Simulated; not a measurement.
# TlAs2: a trial structure relaxed

Where does TlAs2 go from the start given, MoSi2 (C11b) type (I4/mmm, No. 139)?

Method: DFT PBE, scalar-relativistic, plane waves, PAW.

**1. Starting point**

Symmetry: I4/mmm, No. 139, tetragonal system. The conventional cell has a = 3.816 Å, b = 3.816 Å, c = 9.362 Å, α = 90.00°, β = 90.00°, γ = 90.00°. Tl (site symmetry 4/mmm) is surrounded by 10 As at 3.11 to 3.14 Å. As (site symmetry 4mm) is surrounded by 5 As at 3.09 to 3.13 Å and 5 Tl at 3.11 to 3.14 Å.

Structure file:

```
CELL_PARAMETERS angstrom
-1.90822 1.90822 4.68110
1.90822 -1.90822 4.68110
1.90822 1.90822 -4.68110
ATOMIC_POSITIONS crystal
Tl 0.00000 0.00000 0.00000
As 0.66500 0.66500 0.00000
As 0.33500 0.33500 0.00000
```

This is candidate A: MoSi2 (C11b) type (I4/mmm, No. 139).

**2. Probe: one point at the start (candidate A)**

The input, input.yaml:

```yaml
crystal:
  lattice:
    - [-1.9082174563, 1.9082174563, 4.6810959475]
    - [1.9082174563, -1.9082174563, 4.6810959475]
    - [1.9082174563, 1.9082174563, -4.6810959475]
  atoms:
    - { symbol: Tl, position: [0.0, 0.0, 0.0] }
    - { symbol: As, position: [0.665, 0.665, 0.0] }
    - { symbol: As, position: [0.335, 0.335, 0.0] }
basis:
  ecutwfc: 420
kpoints:
  mp_grid: { grid: [6, 6, 6] }
hamiltonian:
  xc: pbe
scf:
  occupations: { method: gaussian, width: 0.1 }
  lower_state_search: "off"
output:
  forces: true
  stress: true
  eigenvalues: true
```

The run is started by

```
$ dft run input.yaml --threads 1 --pin off --max-ram 2560MiB --backend cpu --events-out ev --progress --plain --runs-dir out
```

Log, cut to the lines that bear on the results:

```text
[...]
SCF converged after 7 iterations
Free energy (F): -21155.056389 eV
[...]
E sigma→0 (E₀):  -21155.050362 eV
Entropy (-TS):   -0.012055 eV (-4.018 meV/atom)
Fermi energy:    10.977088 eV
[...]
--- Forces (eV/Å), atoms counted from 1 ---
  atom   1  Tl     0.00000000    -0.00000000     0.00000000
  atom   2  As     0.00000000     0.00000000     0.52902579
  atom   3  As     0.00000000     0.00000000    -0.52902579
[...]
--- Stress (GPa, compression-positive) ---
        0.503246      -0.000000       0.000000
       -0.000000       0.503246       0.000000
       -0.000000      -0.000000       3.388541
  P = ⅓ Tr σ = 1.4650 GPa (14.650 kbar)
--- Band table (eV; the first three rows and the last of 30) ---
  k-point 0: bands = ["-24.9795", "-24.9731", "-24.9722", "-24.9722", "-24.9664", "-24.9664", "-24.9596", "-24.9571", "-24.9493", "-24.9440", "-2.2426", "-0.3919", "-0.3798", "-0.2170", "-0.2170", "-0.1609", "2.2753", "6.0930", "9.3612", "9.6323", "9.9834", "9.9834", "11.1240", "11.1240", [...]
[...]
```

Run time: 1.1 s. Hardware: 1 thread of AMD EPYC 9R45 (Zen 5), shared host; peak memory 0.38 GiB.

The probe gives pressure 1.5 GPa, largest force 0.53 eV/Å, gap on this mesh none (metal). Stress or forces are large, so a loose relaxation on a coarse mesh comes first.

**3. Coarse relaxation (candidate A)**

input.yaml: that of step 2 with these lines changed.

```diff
@@ -22 +22,6 @@
   eigenvalues: true
+relax:
+  adjacent_minimum: "off"
+  f_tol: 0.04
+  max_steps: 70
+  cell: { stress_tol: 0.4 }
```

The run is started by

```
$ dft run input.yaml --threads 1 --pin off --max-ram 2560MiB --backend cpu --events-out ev --progress --plain --runs-dir out
```

Log:

```text
Warning: RAYON_NUM_THREADS=1 ignored (pool sized by the plan → 1); use --threads N
basis.fft_grid_basis auto: the FFT boxes are laid along the combinations [[1, 0, 1], [0, 1, 1], [0, 0, 1]] of the cell's own vectors, 3.816, 3.816 and 5.403 Å long. The dense box has 27×27×40 points. Along the cell's own vectors, as sized, it would have 40×40×40, 2.19 times as many. Of the 16 symmetry operations that the crystal satisfies within crystal.symmetry.tolerance (time reversal apart; of a slab, those that keep its plane) the dense box along the cell's own vectors carries 16, and the one as laid loses 12 of those. basis.fft_grid_basis: typed keeps the cell's own vectors: state it where this run's energies or levels are differenced outside the engine with another run's, or held beside a run that keeps those vectors.
Engine: dft, x86_64-unknown-linux-gnu
Pseudopotentials: kind: paw
Pseudopotential: Tl, paw, valence charge 13, recommended cutoff 420 eV (normal), Tl.paw
Pseudopotential: As, paw, valence charge 15, recommended cutoff 420 eV (normal), As.paw
Functional definition: PBE
  parameter kappa = 0.804
  parameter beta = 0.06672455060314922
  exchange = pbe_x(kappa = kappa, mu = beta*pi^2/3)
  correlation = pbe_c(beta = beta)
Crystal: 3 atoms, lattice volume = 68.181 Å³
Basis set: ecut = 420 eV, 1323 PW (Γ), FFT grids on a1+a3, a2+a3, a3, exchange–correlation on 54×54×80 points (8 copies of the dense FFT grid, shifted against one another)
Bands: 26, of which v1, the nominal top of the filled ones, is band 22 counted from 1 (21 counted from 0)
Symmetry: 16 space group operations
Space group: I4/mmm (ITA 139), of the structure as read, at distance tolerance 4.1e-5 Å
k-points: 30 of 216
Non-local potential: Tl, projectors of the file, l = 0: 2, l = 1: 2, l = 2: 2, l = 3: 1
Non-local potential: As, projectors of the file, l = 0: 2, l = 1: 2, l = 2: 3, l = 3: 1
PAW form: soft (Blöchl's): semilocal exchange-correlation on the pseudo side does not see the compensation charge
PAW one-centre angular grid: Tl, 590 points (default); XC on 64 Gauss nodes
PAW one-centre angular grid: As, 590 points (default); XC on 64 Gauss nodes
Initial density: superposition of atomic densities (neutral atoms: chi_scale 0, normalization atom), corrected by the library's trained network
Initial wavefunctions: pseudopotential atomic-orbital guess
Functional: x = pbe(κ = 0.804, μ = 0.2195149727645171), c = pbe(β = 0.06672455060314922)
SCF iter   1: F=—  HF=-21155.057365 eV  |F-HF|=—  |Δ(HF+E_count)|=         —  Δρ=1.33e-3  dr2=8.66e-4  ethr=1.77e-3  ⟨swp⟩=5.7  Hψ=3309  notcnv=0
preconditioner: auto → Kerker (q_TF=auto, 2.527 Å⁻¹)  [metal: Δε(μ)=0.032 eV  Ē_g=10.821 eV  σ=0.100 eV  W_gap=0.18  n_scr=14 (ndim 8)  ℏωp=21.6 eV  f_vac=0.000  D(μ)=2.41/eV (n_scr^D=14)]
SCF iter   2: F=—  HF=-21155.056339 eV  |F-HF|=—  |Δ(HF+E_count)|=   1.03e-3  Δρ=7.75e-4  dr2=2.63e-4  ethr=2.01e-6  ⟨swp⟩=2.0  Hψ=1522  notcnv=0
SCF iter   3: F=—  HF=-21155.056414 eV  |F-HF|=—  |Δ(HF+E_count)|=   7.53e-5  Δρ=2.71e-4  dr2=5.06e-5  ethr=6.11e-7  ⟨swp⟩=2.0  Hψ=1404  notcnv=0
SCF iter   4: F=—  HF=-21155.056391 eV  |F-HF|=—  |Δ(HF+E_count)|=   2.26e-5  Δρ=8.97e-5  dr2=8.64e-6  ethr=1.18e-7  ⟨swp⟩=2.0  Hψ=1415  notcnv=0
SCF iter   5: F=—  HF=-21155.056390 eV  |F-HF|=—  |Δ(HF+E_count)|=   1.09e-6  Δρ=2.71e-5  dr2=1.00e-6  ethr=2.01e-8  ⟨swp⟩=2.0  Hψ=1416  notcnv=0
SCF iter   6: F=—  HF=-21155.056390 eV  |F-HF|=—  |Δ(HF+E_count)|=   8.57e-7  Δρ=1.36e-5  dr2=2.14e-7  ethr=2.33e-9  ⟨swp⟩=2.0  Hψ=1414  notcnv=0
SCF iter   7: F=-21155.056389 eV  HF=-21155.056389 eV  |F-HF|=1.86e-8  |Δ(HF+E_count)|=   1.32e-7  Δρ=3.37e-6  dr2=1.21e-8  ethr=2.33e-10  ⟨swp⟩=5.2  Hψ=2879  notcnv=0
SCF 1 converged in 7 iterations: F = -21155.056389 eV  dr2 = 1.21e-8
relax step   1: F+E_penalty+E_count = -21155.05638938 eV  Δ(F+E_penalty+E_count) = +0.000e0 eV  max|allowed force component| = 5.290e-1 eV/Å  Δτ_max = 0.0000 Å  P = +1.465 GPa  Ω = 68.181 Å³  (7 SCF iters, dr2 threshold 1.00e-7 eV, accepted)
Crystal: 3 atoms, lattice volume = 70.302 Å³
Basis set: ecut = 420 eV, 1381 PW (Γ), FFT grids on a1+a3, a2+a3, a3, exchange–correlation on 54×54×80 points (8 copies of the dense FFT grid, shifted against one another)
Initial density: handed on by an earlier stage of this run
Initial wavefunctions: those handed on with the density
iter 1 solved again at ethr=5.95e-5 eV; its pass at ethr=3.10e-3 eV (dr2=2.56e-2 eV) is discarded
SCF iter   1: F=—  HF=-21155.243092 eV  |F-HF|=—  |Δ(HF+E_count)|=         —  Δρ=6.29e-3  dr2=2.55e-2  ethr=5.95e-5  ⟨swp⟩=1.0  Hψ=4003  notcnv=0
preconditioner: auto → Kerker (q_TF=auto, 2.514 Å⁻¹)  [metal: Δε(μ)=0.107 eV  Ē_g=10.726 eV  σ=0.100 eV  W_gap=0.44  n_scr=14 (ndim 8)  ℏωp=21.2 eV  f_vac=0.000  D(μ)=1.37/eV (n_scr^D=10)]
SCF iter   2: F=—  HF=-21155.238532 eV  |F-HF|=—  |Δ(HF+E_count)|=   4.56e-3  Δρ=3.59e-3  dr2=7.83e-3  ethr=5.93e-5  ⟨swp⟩=1.0  Hψ=781  notcnv=0
SCF iter   3: F=—  HF=-21155.237412 eV  |F-HF|=—  |Δ(HF+E_count)|=   1.12e-3  Δρ=4.53e-4  dr2=1.15e-4  ethr=1.82e-5  ⟨swp⟩=2.3  Hψ=1450  notcnv=0
SCF iter   4: F=—  HF=-21155.237456 eV  |F-HF|=—  |Δ(HF+E_count)|=   4.42e-5  Δρ=1.44e-4  dr2=1.88e-5  ethr=2.68e-7  ⟨swp⟩=2.0  Hψ=1424  notcnv=0
SCF iter   5: F=—  HF=-21155.237450 eV  |F-HF|=—  |Δ(HF+E_count)|=   5.49e-6  Δρ=5.36e-5  dr2=3.10e-6  ethr=4.38e-8  ⟨swp⟩=2.0  Hψ=1424  notcnv=0
SCF iter   6: F=—  HF=-21155.237450 eV  |F-HF|=—  |Δ(HF+E_count)|=   5.86e-7  Δρ=2.20e-5  dr2=6.54e-7  ethr=7.21e-9  ⟨swp⟩=2.0  Hψ=1421  notcnv=0
SCF iter   7: F=-21155.237450 eV  HF=-21155.237450 eV  |F-HF|=1.79e-8  |Δ(HF+E_count)|=   7.80e-9  Δρ=4.98e-6  dr2=4.43e-8  ethr=6.98e-10  ⟨swp⟩=4.8  Hψ=2950  notcnv=0
the search or the solves at the SCF's close seem to have found levels that the self-consistency loop had missed (the run counts 1). By its estimate they hold under 1e-12 electrons; where the run keeps them, the occupations were computed again with them
SCF 2 converged in 7 iterations: F = -21155.237450 eV  dr2 = 4.43e-8
relax step   2: F+E_penalty+E_count = -21155.23744986 eV  Δ(F+E_penalty+E_count) = -1.811e-1 eV  max|allowed force component| = 7.946e-1 eV/Å  Δτ_max = 0.1048 Å  P = -0.237 GPa  Ω = 70.302 Å³  energy of the carried Pulay correction = -4.699e-4 eV  (7 SCF iters, dr2 threshold 3.00e-7 eV, accepted)
Crystal: 3 atoms, lattice volume = 71.300 Å³
Basis set: ecut = 420 eV, 1365 PW (Γ), FFT grids on a1+a3, a2+a3, a3, exchange–correlation on 54×54×80 points (8 copies of the dense FFT grid, shifted against one another)
iter 1 solved again at ethr=1.76e-4 eV; its pass at ethr=3.10e-3 eV (dr2=7.57e-2 eV) is discarded
SCF iter   1: F=—  HF=-21155.640566 eV  |F-HF|=—  |Δ(HF+E_count)|=         —  Δρ=1.03e-2  dr2=7.56e-2  ethr=1.76e-4  ⟨swp⟩=1.0  Hψ=4429  notcnv=0
preconditioner: auto → Kerker (q_TF=auto, 2.508 Å⁻¹)  [metal: Δε(μ)=0.066 eV  Ē_g=10.815 eV  σ=0.100 eV  W_gap=0.35  n_scr=14 (ndim 8)  ℏωp=21.1 eV  f_vac=0.000  D(μ)=1.79/eV (n_scr^D=10)]
SCF iter   2: F=—  HF=-21155.624377 eV  |F-HF|=—  |Δ(HF+E_count)|=   1.62e-2  Δρ=5.77e-3  dr2=2.49e-2  ethr=1.76e-4  ⟨swp⟩=2.1  Hψ=912  notcnv=0
SCF iter   3: F=—  HF=-21155.617846 eV  |F-HF|=—  |Δ(HF+E_count)|=   6.53e-3  Δρ=7.15e-4  dr2=3.48e-4  ethr=5.78e-5  ⟨swp⟩=2.2  Hψ=1329  notcnv=0
SCF iter   4: F=—  HF=-21155.617993 eV  |F-HF|=—  |Δ(HF+E_count)|=   1.47e-4  Δρ=2.84e-4  dr2=8.10e-5  ethr=8.10e-7  ⟨swp⟩=2.0  Hψ=1424  notcnv=0
SCF iter   5: F=—  HF=-21155.617902 eV  |F-HF|=—  |Δ(HF+E_count)|=   9.10e-5  Δρ=1.35e-4  dr2=1.70e-5  ethr=1.88e-7  ⟨swp⟩=2.0  Hψ=1423  notcnv=0
SCF iter   6: F=—  HF=-21155.617905 eV  |F-HF|=—  |Δ(HF+E_count)|=   3.65e-6  Δρ=3.97e-5  dr2=7.72e-7  ethr=3.95e-8  ⟨swp⟩=2.0  Hψ=1311  notcnv=0
SCF iter   7: F=-21155.617906 eV  HF=-21155.617906 eV  |F-HF|=4.52e-8  |Δ(HF+E_count)|=   2.92e-7  Δρ=9.00e-6  dr2=5.60e-8  ethr=6.98e-10  ⟨swp⟩=5.7  Hψ=3507  notcnv=0
SCF 3 converged in 7 iterations: F = -21155.617906 eV  dr2 = 5.60e-8
relax step   3: F+E_penalty+E_count = -21155.61790579 eV  Δ(F+E_penalty+E_count) = -3.805e-1 eV  max|allowed force component| = 4.242e-1 eV/Å  Δτ_max = 0.1983 Å  P = +0.551 GPa  Ω = 71.300 Å³  energy of the carried Pulay correction = -6.863e-4 eV  (7 SCF iters, dr2 threshold 3.00e-7 eV, accepted)
[... from here on, the SCF cycles and remarks between the steps are left out ...]
relax step   4: F+E_penalty+E_count = -21155.82484401 eV  Δ(F+E_penalty+E_count) = -2.069e-1 eV  max|allowed force component| = 3.161e-1 eV/Å  Δτ_max = 0.1385 Å  P = +1.718 GPa  Ω = 71.887 Å³  energy of the carried Pulay correction = -8.118e-4 eV  (7 SCF iters, dr2 threshold 3.00e-7 eV, accepted)
relax step   5: F+E_penalty+E_count = -21155.95003939 eV  Δ(F+E_penalty+E_count) = -1.252e-1 eV  max|allowed force component| = 2.210e-1 eV/Å  Δτ_max = 0.0221 Å  P = +0.510 GPa  Ω = 73.364 Å³  energy of the carried Pulay correction = -1.124e-3 eV  (7 SCF iters, dr2 threshold 3.00e-7 eV, accepted)
relax step   6: F+E_penalty+E_count = -21156.04250230 eV  Δ(F+E_penalty+E_count) = -9.246e-2 eV  max|allowed force component| = 9.340e-2 eV/Å  Δτ_max = 0.0468 Å  P = -0.267 GPa  Ω = 73.119 Å³  energy of the carried Pulay correction = -1.072e-3 eV  (7 SCF iters, dr2 threshold 3.00e-7 eV, accepted)
relax step   7: F+E_penalty+E_count = -21156.03366001 eV  Δ(F+E_penalty+E_count) = +8.842e-3 eV  max|allowed force component| = 8.067e-2 eV/Å  Δτ_max = 0.0168 Å  P = +0.459 GPa  Ω = 72.227 Å³  energy of the carried Pulay correction = -8.843e-4 eV  (7 SCF iters, dr2 threshold 3.00e-7 eV, rejected (line search))
relax step   8: F+E_penalty+E_count = -21156.05413464 eV  Δ(F+E_penalty+E_count) = -1.163e-2 eV  max|allowed force component| = 1.576e-2 eV/Å  Δτ_max = 0.0109 Å  P = -0.021 GPa  Ω = 72.903 Å³  energy of the carried Pulay correction = -1.027e-3 eV  (8 SCF iters, accepted)
relax step   9: F+E_penalty+E_count = -21156.09504544 eV  Δ(F+E_penalty+E_count) = -4.091e-2 eV  max|allowed force component| = 1.059e-2 eV/Å  Δτ_max = 0.0000 Å  P = +0.808 GPa  Ω = 72.903 Å³  stress off target by 2.31e0 GPa  SCF on the basis re-selected at this cell (its energy is not comparable with the rows above)  (6 SCF iters)
relax step  10: F+E_penalty+E_count = -21156.10622874 eV  Δ(F+E_penalty+E_count) = -1.118e-2 eV  max|allowed force component| = 8.014e-3 eV/Å  Δτ_max = 0.0035 Å  P = +0.572 GPa  Ω = 73.487 Å³  energy of the carried Pulay correction = -1.150e-4 eV  (5 SCF iters, dr2 threshold 3.00e-7 eV, accepted)
relax step  11: F+E_penalty+E_count = -21156.11081369 eV  Δ(F+E_penalty+E_count) = -4.585e-3 eV  max|allowed force component| = 3.378e-2 eV/Å  Δτ_max = 0.0079 Å  P = -0.146 GPa  Ω = 74.997 Å³  energy of the carried Pulay correction = -4.305e-4 eV  (6 SCF iters, dr2 threshold 3.00e-7 eV, accepted)
iter 1 solved again at ethr=3.20e-8 eV; its pass at ethr=3.10e-3 eV (dr2=1.38e-5 eV) is discarded
SCF iter   1: F=—  HF=-21156.111222 eV  |F-HF|=—  |Δ(HF+E_count)|=         —  Δρ=5.25e-5  dr2=3.03e-7  ethr=3.20e-8  ⟨swp⟩=2.9  Hψ=5201  notcnv=0
preconditioner: auto → Kerker (q_TF=auto, 2.487 Å⁻¹)  [metal: Δε(μ)=0.070 eV  Ē_g=10.883 eV  σ=0.100 eV  W_gap=0.38  n_scr=20 (ndim 8)  ℏωp=20.6 eV  f_vac=0.000  D(μ)=1.71/eV (n_scr^D=10)]
SCF iter   2: F=—  HF=-21156.111256 eV  |F-HF|=—  |Δ(HF+E_count)|=   3.43e-5  Δρ=2.80e-5  dr2=1.06e-7  ethr=7.04e-10  ⟨swp⟩=2.0  Hψ=1415  notcnv=0
SCF iter   3: F=—  HF=-21156.111258 eV  |F-HF|=—  |Δ(HF+E_count)|=   1.81e-6  Δρ=8.28e-6  dr2=2.24e-8  ethr=2.47e-10  ⟨swp⟩=2.0  Hψ=1100  notcnv=0
SCF iter   4: F=—  HF=-21156.111258 eV  |F-HF|=—  |Δ(HF+E_count)|=   1.21e-7  Δρ=1.76e-6  dr2=5.23e-9  ethr=5.20e-11  ⟨swp⟩=3.0  Hψ=1440  notcnv=0
SCF iter   5: F=-21156.111258 eV  HF=-21156.111258 eV  |F-HF|=0.00e0  |Δ(HF+E_count)|=   1.59e-9  Δρ=7.57e-7  dr2=1.04e-9  ethr=4.47e-12  ⟨swp⟩=4.0  Hψ=2541  notcnv=0
SCF 12 converged in 5 iterations: F = -21156.111258 eV  dr2 = 1.04e-9
relax step  12: F+E_penalty+E_count = -21156.11125833 eV  Δ(F+E_penalty+E_count) = -4.446e-4 eV  max|allowed force component| = 3.377e-2 eV/Å  Δτ_max = 0.0000 Å  P = -0.148 GPa  Ω = 74.997 Å³  stress off target by 1.63e-1 GPa  SCF on the basis re-selected at this cell (its energy is not comparable with the rows above)  (5 SCF iters)
basis re-selected at this cell: Δ(F+E_penalty+E_count) = -4.446e-4 eV, ΔP = -0.002 GPa vs the last step (what re-selecting the basis moved, of the pressure what is left beyond the Pulay correction that the steps carried, after the strain that the cell walked since its last selection, with what the two solves' SCF thresholds leave and, on support functions, any second-order correction that the steps lacked; it is no measure of the basis error at this ecutwfc). This SCF's stress stands 1.63e-1 GPa from its target on what of the cell is left free (relax.cell.stress_tol is 4.00e-1 GPa) and its largest allowed force component is 3.38e-2 eV/Å (relax.f_tol is 4.00e-2 eV/Å): within both
SCF converged after 5 iterations
Free energy (F): -21156.111258 eV
Harris-Foulkes:  -21156.111258 eV  (|F-HF|=0.00e0)
Internal energy: -21156.102710 eV  (E = F + TS)
E sigma→0 (E₀):  -21156.106984 eV
Entropy (-TS):   -0.008548 eV (-2.849 meV/atom)
Fermi energy:    9.840827 eV
--- Per-component energies (eV) ---
  E_band       = -480.968812
  E_kinetic    = 536.400199
  E_local      = -4651.880106  (includes V_loc(G=0)·N_el)
  E_nonlocal   = -1024.201777
  E_hartree    = 2381.707661
  E_xc         = -388.927514
  E_vxc        = -300.007264  (∫ρ·V_xc dr)
  E_paw        = -13831.999430  (= ΣΔE_a)
  E_vpaw       = 195.305210  (= ΣTr[D̂ρ^β])
  E_aug_tail   = 0.000048  (compensation charges beyond the density's cutoff)
  E_ewald      = -4177.201792
  E_smearing   = -0.008548  (= −TS)
  E_closure    = -0.000000  (closes the sum)
  Σ components = -21156.111258   (vs F -21156.111258, Δ=0.00e0)
--- Forces (eV/Å), atoms counted from 1 ---
  atom   1  Tl     0.00000000     0.00000000     0.00000000
  atom   2  As     0.00000000    -0.00000000     0.03376744
  atom   3  As     0.00000000    -0.00000000    -0.03376744
  max |Σ_I F_I| component: 4.34e-19 eV/Å
--- Stress (GPa, compression-positive) ---
       -0.162604       0.000000       0.000000
        0.000000      -0.162604       0.000000
        0.000000       0.000000      -0.117585
  P = ⅓ Tr σ = -0.1476 GPa (-1.476 kbar)
--- Band table (eV; the first three rows and the last of 30) ---
  k-point 0: bands = ["-26.1081", "-26.0879", "-26.0382", "-26.0102", "-26.0026", "-26.0026", "-25.9845", "-25.9845", "-25.9736", "-25.9714", "-4.0632", "-1.9284", "-1.7040", "-1.5282", "-1.5282", "-1.4787", "1.9041", "2.7374", "7.3318", "7.7296", "7.7296", "10.6383", "13.2842", "13.2842", "14.1093", "16.0091"]
  k-point 1: bands = ["-26.1007", "-26.0801", "-26.0428", "-26.0368", "-26.0030", "-25.9938", "-25.9905", "-25.9841", "-25.9665", "-25.9629", "-3.4631", "-1.7970", "-1.6263", "-1.5956", "-1.5661", "-1.5415", "1.5626", "3.3214", "5.7497", "6.4516", "8.9697", "11.4209", "11.7709", "12.4826", "15.1583", "15.5494"]
  k-point 2: bands = ["-26.0801", "-26.0637", "-26.0584", "-26.0511", "-26.0045", "-26.0019", "-25.9868", "-25.9839", "-25.9637", "-25.9625", "-1.9604", "-1.6691", "-1.6677", "-1.6435", "-1.5055", "-1.3087", "0.5083", "4.8046", "4.8946", "6.8129", "6.8926", "8.5751", "9.7952", "13.4288", "13.4747", "14.9298"]
  k-point 29: bands = ["-26.1081", "-26.0880", "-26.0382", "-26.0102", "-26.0026", "-26.0026", "-25.9846", "-25.9846", "-25.9737", "-25.9714", "-3.9498", "-1.9286", "-1.7298", "-1.5251", "-1.5251", "-1.4787", "0.6764", "4.0759", "7.6247", "7.6247", "8.8447", "9.7014", "13.2619", "14.0930", "14.2066", "14.2066"]
--- Relaxed structure (10 steps of the walk, 9 accepted, 2 SCFs on fresh bases) ---
  F+E_penalty+E_count = -21156.11125833 eV   max|allowed force component| = 3.377e-2 eV/Å   (the final SCF, on the basis selected at the relaxed cell)
  cell:  # Å, volume = 74.9975 Å³
    - [-1.7739250002214766, 1.7739250002214766, 5.958212957095662]
    - [1.7739250002214766, -1.7739250002214766, 5.958212957095662]
    - [1.7739250002214766, 1.7739250002214766, -5.958212957095662]
  atoms:
    - { symbol: Tl, position: [1.2352687600170917e-18, 1.2352687600170917e-18, -8.85750278786159e-35] }
    - { symbol: As, position: [0.7072064072535457, 0.7072064072535457, -3.2596614706760683e-35] }
    - { symbol: As, position: [0.2927935927464544, 0.2927935927464544, 1.2311544318821411e-34] }
```

Run time: 15 s. Hardware: 1 thread of AMD EPYC 9R45 (Zen 5), shared host; peak memory 0.4 GiB.

Relaxation path:

```
step  E - E(step 1) (eV/cell)  largest force component (eV/Å)  pressure (GPa)  volume (Å³)
   1                   0.0000                          0.5290            1.47        68.18
   2                  -0.1811                          0.7946           -0.24        70.30
   3                  -0.5615                          0.4242            0.55        71.30
   4                  -0.7685                          0.3161            1.72        71.89
   5                  -0.8936                          0.2210            0.51        73.36
   6                  -0.9861                          0.0934           -0.27        73.12
   7                  -0.9773                          0.0807            0.46        72.23
   8                  -0.9977                          0.0158           -0.02        72.90
   9                  -1.0387                          0.0106            0.81        72.90
  10                  -1.0498                          0.0080            0.57        73.49
  11                  -1.0544                          0.0338           -0.15        75.00
  12                  -1.0549                          0.0338           -0.15        75.00
```

Step 1 is the start. Steps 9, 12 each repeat the geometry before them on a plane-wave basis chosen anew, so the energy can jump there without any move. Step 7 was tried and not accepted.

Lengths and angles in the start's conventional setting:

|  | before | after | change |
| --- | --- | --- | --- |
| a (Å) | 3.816 | 3.548 | -7.0 % |
| b (Å) | 3.816 | 3.548 | -7.0 % |
| c (Å) | 9.362 | 11.916 | +27.3 % |
| volume (Å³/atom) | 22.73 | 25.00 | +10.0 % |
| shortest distance (Å) | 3.090 | 2.708 | -12.3 % |
| space group (0.01 Å) | I4/mmm | I4/mmm | same |


Forces and stress were held to the start's 16 operations: a distortion of lower symmetry was not tested.

[end of part 1 of 2]
